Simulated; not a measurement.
# Al48CN47 defect cell: single point

Aim: for Al48CN47 defect cell, one run (single point).

Method: DFT HSE-type hybrid with exact-exchange share 0.33, scalar-relativistic, plane waves, PAW.

## (1) The system as given

It takes space group Pm (No. 6, monoclinic). The conventional cell has a = 9.962 Å, b = 9.339 Å, c = 10.784 Å, α = 90.00°, β = 90.00°, γ = 90.00°. C (site symmetry m) is surrounded by 4 Al at 1.89 to 1.91 Å. Al (site symmetry m) has 1 C at 1.89 Å and 3 N at 1.91 to 1.93 Å as nearest neighbours. Around Al (site symmetry 1) lie 1 C at 1.89 Å and 3 N at 1.91 to 1.93 Å. Around Al (site symmetry m) lie 1 C at 1.91 Å and 3 N at 1.92 to 1.93 Å. N (site symmetry m) is surrounded by 4 Al at 1.87 to 1.93 Å. N (site symmetry m) has 4 Al at 1.89 to 1.93 Å as nearest neighbours. N (site symmetry 1) has 4 Al at 1.87 to 1.93 Å as nearest neighbours. N (site symmetry 1) is surrounded by 4 Al at 1.89 to 1.92 Å. Only part of the 64 independent sites is listed.

Coordinates:

```xyz
96
Lattice="9.3390 0.0000 0.0000 0.0000 10.7837 0.0000 0.0000 0.0000 9.9620" Properties=species:S:1:pos:R:3 pbc="T T T"
C     0.0000   -0.0019    1.9295
Al    0.0000    1.8026    2.4946
Al    1.5592    9.8832    2.4951
Al    7.7798    9.8832    2.4951
Al    0.0000    0.0006    0.0165
N     0.0000    1.8381    4.4218
N     0.0000    1.8156    9.3348
N     1.5854    9.8696    4.4218
N     1.5673    9.8812    9.3347
N     7.7536    9.8696    4.4218
N     7.7717    9.8812    9.3347
Al    0.0000    0.0008    4.9082
N     3.1373   -0.0113    1.9028
N     6.2017   -0.0113    1.9028
N     1.5677    2.7279    1.9042
N     1.5795    8.0589    1.9039
N     7.7713    2.7279    1.9042
N     7.7595    8.0589    1.9039
Al    0.0000    7.2079    2.4831
Al    3.1011    1.7876    2.4812
Al    6.2379    1.7876    2.4812
Al    3.1033   -0.0076    0.0025
Al    6.2357   -0.0076    0.0025
Al    1.5458    2.6918    0.0032
Al    1.5577    8.1011    0.0026
Al    7.7932    2.6918    0.0032
Al    7.7813    8.1011    0.0026
N     0.0000    7.1944    4.3929
N     0.0000    7.1950    9.3785
N     3.1119    1.7998    4.3920
N     3.1119    1.8003    9.3795
N     6.2271    1.7998    4.3920
N     6.2271    1.8003    9.3795
Al    3.1168   -0.0015    4.9825
Al    6.2222   -0.0015    4.9825
Al    1.5590    2.7037    4.9811
Al    1.5612    8.0834    4.9818
Al    7.7800    2.7037    4.9811
Al    7.7778    8.0834    4.9818
Al    0.0000    1.7929    7.4450
Al    1.5522    9.8872    7.4455
Al    7.7868    9.8872    7.4455
Al    3.1200    7.1821    2.4922
Al    6.2190    7.1821    2.4922
Al    1.5594    4.5052    2.4906
Al    4.6695    9.8828    2.4903
Al    7.7796    4.5052    2.4906
N     0.0000   -0.0026    6.8444
N     3.1200    7.1847    4.3990
N     3.1157    7.1892    9.3760
N     6.2190    7.1847    4.3990
N     6.2233    7.1892    9.3760
N     1.5602    4.5073    4.3980
N     1.5567    4.5014    9.3766
N     4.6695    9.8846    4.3980
N     4.6695    9.8863    9.3745
N     7.7788    4.5073    4.3980
N     7.7823    4.5014    9.3766
N     0.0000    5.3989    1.9080
N     4.6695    2.6867    1.9084
N     4.6695    8.0797    1.9063
Al    0.0000    7.1894    7.4761
Al    3.1124    1.7960    7.4763
Al    6.2266    1.7960    7.4763
Al    0.0000    5.3976    0.0050
Al    4.6695    2.6895    0.0079
Al    4.6695    8.0897    0.0024
N     3.1206    0.0028    6.8837
N     6.2184    0.0028    6.8837
N     1.5664    2.6997    6.8830
N     1.5571    8.0726    6.8832
N     7.7726    2.6997    6.8830
N     7.7819    8.0726    6.8832
Al    0.0000    5.3972    4.9794
Al    4.6695    2.6889    4.9774
Al    4.6695    8.0900    4.9832
N     3.1233    5.3867    1.9065
N     6.2157    5.3867    1.9065
Al    3.1128    7.1898    7.4758
Al    6.2262    7.1898    7.4758
Al    1.5567    4.4923    7.4753
Al    4.6695    9.8882    7.4761
Al    7.7823    4.4923    7.4753
Al    4.6695    4.4813    2.4916
Al    3.1134    5.3919    0.0041
Al    6.2256    5.3919    0.0041
N     4.6695    4.4909    4.3988
N     4.6695    4.4921    9.3782
Al    3.1165    5.3915    4.9850
Al    6.2225    5.3915    4.9850
N     0.0000    5.3879    6.8861
N     4.6695    2.6925    6.8857
N     4.6695    8.0854    6.8875
Al    4.6695    4.4892    7.4754
N     3.1159    5.3881    6.8892
N     6.2231    5.3881    6.8892
```

## (2) Neutral at the charged geometry

It takes the final geometry of an earlier run: starting moments are set anew.

File input.yaml:

```yaml
crystal:
  lattice:
    - [9.339, 0.0, 0.0]
    - [0.0, 10.78374833, 0.0]
    - [0.0, 0.0, 9.962]
  atoms:
    - { symbol: C, position: [0.0, -0.0001738518, 0.1936909939], spin: 1.0 }
    - { symbol: Al, position: [0.0, 0.1671615817, 0.2504084988] }
    - { symbol: Al, position: [0.1669533936, 0.9164869647, 0.2504626532] }
    - { symbol: Al, position: [0.8330466064, 0.9164869647, 0.2504626532] }
    - { symbol: Al, position: [0.0, 5.84211e-05, 0.0016527334] }
    - { symbol: "N", position: [0.0, 0.1704477431, 0.4438676037] }
    - { symbol: "N", position: [0.0, 0.1683624133, 0.9370424899] }
    - { symbol: "N", position: [0.1697567712, 0.9152330152, 0.4438693201] }
    - { symbol: "N", position: [0.167827764, 0.916306352, 0.9370264857] }
    - { symbol: "N", position: [0.8302432288, 0.9152330152, 0.4438693201] }
    - { symbol: "N", position: [0.832172236, 0.916306352, 0.9370264857] }
    - { symbol: Al, position: [0.0, 7.56814e-05, 0.492693196] }
    - { symbol: "N", position: [0.3359398833, -0.0010506131, 0.1910108238] }
    - { symbol: "N", position: [0.6640601167, -0.0010506131, 0.1910108238] }
    - { symbol: "N", position: [0.1678659269, 0.2529675165, 0.1911450175] }
    - { symbol: "N", position: [0.1691309112, 0.7473222246, 0.1911183475] }
    - { symbol: "N", position: [0.8321340731, 0.2529675165, 0.1911450175] }
    - { symbol: "N", position: [0.8308690888, 0.7473222246, 0.1911183475] }
    - { symbol: Al, position: [0.0, 0.66840035, 0.249259651] }
    - { symbol: Al, position: [0.3320562301, 0.1657662966, 0.2490615572] }
    - { symbol: Al, position: [0.6679437699, 0.1657662966, 0.2490615572] }
    - { symbol: Al, position: [0.3322997113, -0.0007078216, 0.0002538267] }
    - { symbol: Al, position: [0.6677002887, -0.0007078216, 0.0002538267] }
    - { symbol: Al, position: [0.1655215999, 0.2496199908, 0.0003242764] }
    - { symbol: Al, position: [0.1667935833, 0.7512343068, 0.0002631969] }
    - { symbol: Al, position: [0.8344784001, 0.2496199908, 0.0003242764] }
    - { symbol: Al, position: [0.8332064167, 0.7512343068, 0.0002631969] }
    - { symbol: "N", position: [0.0, 0.6671498286, 0.4409668491] }
    - { symbol: "N", position: [0.0, 0.6672066769, 0.9414279107] }
    - { symbol: "N", position: [0.3332193727, 0.166903812, 0.4408704274] }
    - { symbol: "N", position: [0.3332186616, 0.1669429254, 0.941530104] }
    - { symbol: "N", position: [0.6667806273, 0.166903812, 0.4408704274] }
    - { symbol: "N", position: [0.6667813384, 0.1669429254, 0.941530104] }
    - { symbol: Al, position: [0.3337387955, -0.0001379579, 0.5001533619] }
    - { symbol: Al, position: [0.6662612045, -0.0001379579, 0.5001533619] }
    - { symbol: Al, position: [0.1669375777, 0.2507184266, 0.5000060987] }
    - { symbol: Al, position: [0.1671676633, 0.7495933811, 0.5000824489] }
    - { symbol: Al, position: [0.8330624223, 0.2507184266, 0.5000060987] }
    - { symbol: Al, position: [0.8328323367, 0.7495933811, 0.5000824489] }
    - { symbol: Al, position: [0.0, 0.1662571365, 0.7473401108] }
    - { symbol: Al, position: [0.1662028487, 0.9168570741, 0.7473897072] }
    - { symbol: Al, position: [0.8337971513, 0.9168570741, 0.7473897072] }
    - { symbol: Al, position: [0.3340839123, 0.6660098583, 0.2501694652] }
    - { symbol: Al, position: [0.6659160877, 0.6660098583, 0.2501694652] }
    - { symbol: Al, position: [0.1669784259, 0.4177730373, 0.2500093718] }
    - { symbol: Al, position: [0.5, 0.9164507023, 0.2499817522] }
    - { symbol: Al, position: [0.8330215741, 0.4177730373, 0.2500093718] }
    - { symbol: "N", position: [0.0, -0.0002416572, 0.6870495627] }
    - { symbol: "N", position: [0.3340875985, 0.6662515151, 0.441580275] }
    - { symbol: "N", position: [0.3336174369, 0.6666689655, 0.9411795788] }
    - { symbol: "N", position: [0.6659124015, 0.6662515151, 0.441580275] }
    - { symbol: "N", position: [0.6663825631, 0.6666689655, 0.9411795788] }
    - { symbol: "N", position: [0.1670581745, 0.4179738961, 0.4414764738] }
    - { symbol: "N", position: [0.1666827532, 0.4174245964, 0.9412367716] }
    - { symbol: "N", position: [0.5, 0.9166156366, 0.4414768735] }
    - { symbol: "N", position: [0.5, 0.916776808, 0.9410223067] }
    - { symbol: "N", position: [0.8329418255, 0.4179738961, 0.4414764738] }
    - { symbol: "N", position: [0.8333172468, 0.4174245964, 0.9412367716] }
    - { symbol: "N", position: [0.0, 0.5006528388, 0.1915273142] }
    - { symbol: "N", position: [0.5, 0.2491478986, 0.1915683296] }
    - { symbol: "N", position: [0.5, 0.7492436884, 0.191359216] }
    - { symbol: Al, position: [0.0, 0.6666873987, 0.7504594527] }
    - { symbol: Al, position: [0.3332669486, 0.1665484706, 0.7504821548] }
    - { symbol: Al, position: [0.6667330514, 0.1665484706, 0.7504821548] }
    - { symbol: Al, position: [0.0, 0.5005264356, 0.0005021034] }
    - { symbol: Al, position: [0.5, 0.2493993525, 0.0007920854] }
    - { symbol: Al, position: [0.5, 0.7501756302, 0.0002440663] }
    - { symbol: "N", position: [0.3341421364, 0.0002568195, 0.690992283] }
    - { symbol: "N", position: [0.6658578636, 0.0002568195, 0.690992283] }
    - { symbol: "N", position: [0.16772672, 0.2503471272, 0.6909219943] }
    - { symbol: "N", position: [0.1667350887, 0.7485902215, 0.690941263] }
    - { symbol: "N", position: [0.83227328, 0.2503471272, 0.6909219943] }
    - { symbol: "N", position: [0.8332649113, 0.7485902215, 0.690941263] }
    - { symbol: Al, position: [0.0, 0.5004925363, 0.4998426861] }
    - { symbol: Al, position: [0.5, 0.2493472851, 0.4996389231] }
    - { symbol: Al, position: [0.5, 0.7502012389, 0.5002199205] }
    - { symbol: "N", position: [0.3344405966, 0.4995187601, 0.19137557] }
    - { symbol: "N", position: [0.6655594034, 0.4995187601, 0.19137557] }
    - { symbol: Al, position: [0.3333139542, 0.6667219943, 0.7504361823] }
    - { symbol: Al, position: [0.6666860458, 0.6667219943, 0.7504361823] }
    - { symbol: Al, position: [0.1666853355, 0.4165789567, 0.7503797051] }
    - { symbol: Al, position: [0.5, 0.9169502942, 0.7504640616] }
    - { symbol: Al, position: [0.8333146645, 0.4165789567, 0.7503797051] }
    - { symbol: Al, position: [0.5, 0.4155644344, 0.2501142349] }
    - { symbol: Al, position: [0.3333751588, 0.5000014039, 0.0004084232] }
    - { symbol: Al, position: [0.6666248412, 0.5000014039, 0.0004084232] }
    - { symbol: "N", position: [0.5, 0.4164545456, 0.4415604708] }
    - { symbol: "N", position: [0.5, 0.4165576917, 0.9413961772] }
    - { symbol: Al, position: [0.3337078261, 0.4999607809, 0.5004004825] }
    - { symbol: Al, position: [0.6662921739, 0.4999607809, 0.5004004825] }
    - { symbol: "N", position: [0.0, 0.4996293459, 0.6912376455] }
    - { symbol: "N", position: [0.5, 0.2496767322, 0.6911995296] }
    - { symbol: "N", position: [0.5, 0.74977955, 0.6913790991] }
    - { symbol: Al, position: [0.5, 0.4162931475, 0.7503943278] }
    - { symbol: "N", position: [0.3336467508, 0.499654025, 0.6915522645] }
    - { symbol: "N", position: [0.6663532492, 0.499654025, 0.6915522645] }
magnetization:
  spin_polarized: true
  initial_magnetization: 1
  spin_locking: { lock_magnetization: hard }
scf:
  occupations: { method: gaussian, width: 0.005 }
output:
  forces: true
  stress: false
  eigenvalues: true
  efg: { quadrupole_moments_barn: { Al: 0.1466 } }
kpoints:
  mp_grid: { grid: [1, 1, 1] }
hamiltonian:
  xc:
    exchange: pbe
    correlation: pbe
    exx: { coeff: 0.33, omega: 0.2079 }
```

On the command line:

```console
> dft run input.yaml --threads 8 --pin off --max-ram 18432MiB --backend cpu --events-out ev --progress --plain --runs-dir out
```

The program printed, cut to the lines that bear on the results:

```text
Warning: RAYON_NUM_THREADS=8 ignored (pool sized by the plan → 8); use --threads N
[...]
Pseudopotentials: kind: paw
Pseudopotential: C, paw, valence charge 4, recommended cutoff 420 eV (normal), C.paw
Pseudopotential: Al, paw, valence charge 3, recommended cutoff 420 eV (normal), Al.paw
Pseudopotential: N, paw, valence charge 5, recommended cutoff 420 eV (normal), N.paw
Functional definition: unnamed
[...]
Crystal: 96 atoms, lattice volume = 1003.267 Å³
Basis set: ecut = 420 eV, 19599 PW (Γ), exchange–correlation on 128×150×144 points (8 copies of the dense FFT grid, shifted against one another)
Bands: 288, of which v1, the nominal top of the filled ones, is band 192 counted from 1 (191 counted from 0)
Symmetry: 2 space group operations
Space group: Pm (ITA 6), of the structure as read, at distance tolerance 1.0e-4 Å
Magnetic group: BNS 6.18 (UNI 25), of the structure as read, at distance tolerance 1.0e-4 Å
k-points: 1
[...]
Starting moments: Σ|m| = 1 μB on 1 of 96 sites
[...]
SCF iter   1: F=—  HF=-44295.410627 eV  |F-HF|=—  |Δ(HF+E_count)|=         —  Δρ=7.03e-2 (↑6.99e-2 ↓7.03e-2)  dr2=2.46e2  dr2_m=2.72e-1  M=1.000 μB ∫|m|=1.171 μB  β_m=0.30  ethr=6.41e-2  ⟨swp⟩=2.0  Hψ=3304  notcnv=0
[...]
            electrostatic potential = -1230.966067 V   contact ρ = 10065.565033 e/Å³   contact ρ_s (e/Å³): all electrons -0.000464, valence -0.000476
[...]
            electrostatic potential = -516.388739 V   contact ρ = 1408.446060 e/Å³   contact ρ_s (e/Å³): all electrons +0.000409, valence +0.000436
[...]
            electrostatic potential = -516.395087 V   contact ρ = 1408.452440 e/Å³   contact ρ_s (e/Å³): all electrons -0.000120, valence -0.000149
[...]
            electrostatic potential = -1230.987526 V   contact ρ = 10065.576506 e/Å³   contact ρ_s (e/Å³): all electrons +0.003134, valence +0.003076
[...]
            electrostatic potential = -1230.987526 V   contact ρ = 10065.576506 e/Å³   contact ρ_s (e/Å³): all electrons +0.003134, valence +0.003076
[...]
            electrostatic potential = -516.355306 V   contact ρ = 1408.455985 e/Å³   contact ρ_s (e/Å³): all electrons -0.000785, valence -0.000866
[...]
            electrostatic potential = -516.352111 V   contact ρ = 1408.454262 e/Å³   contact ρ_s (e/Å³): all electrons -0.000774, valence -0.000868
[...]
            electrostatic potential = -516.353309 V   contact ρ = 1408.454649 e/Å³   contact ρ_s (e/Å³): all electrons -0.000589, valence -0.000647
[...]
            electrostatic potential = -1230.985393 V   contact ρ = 10065.575600 e/Å³   contact ρ_s (e/Å³): all electrons -0.000342, valence -0.000341
[...]
            electrostatic potential = -516.394923 V   contact ρ = 1408.447450 e/Å³   contact ρ_s (e/Å³): all electrons -0.000450, valence -0.000509
[...]
            electrostatic potential = -516.394923 V   contact ρ = 1408.447450 e/Å³   contact ρ_s (e/Å³): all electrons -0.000450, valence -0.000509
--- Band table (eV) ---
[...]
```

It took 3.7 min on 8 threads of AMD EPYC 7R43 (Zen 3), shared host; peak memory 3.4 GiB.

## (3) Results

```
step  energy (eV)  gap on the mesh (eV)  moment (μB/cell)  largest site moment (μB)     time
   2   -44253.941                  1.40              1.00                      0.35  3.7 min
```

Other magnetic orders or occupations could lie lower; they were not searched in full.
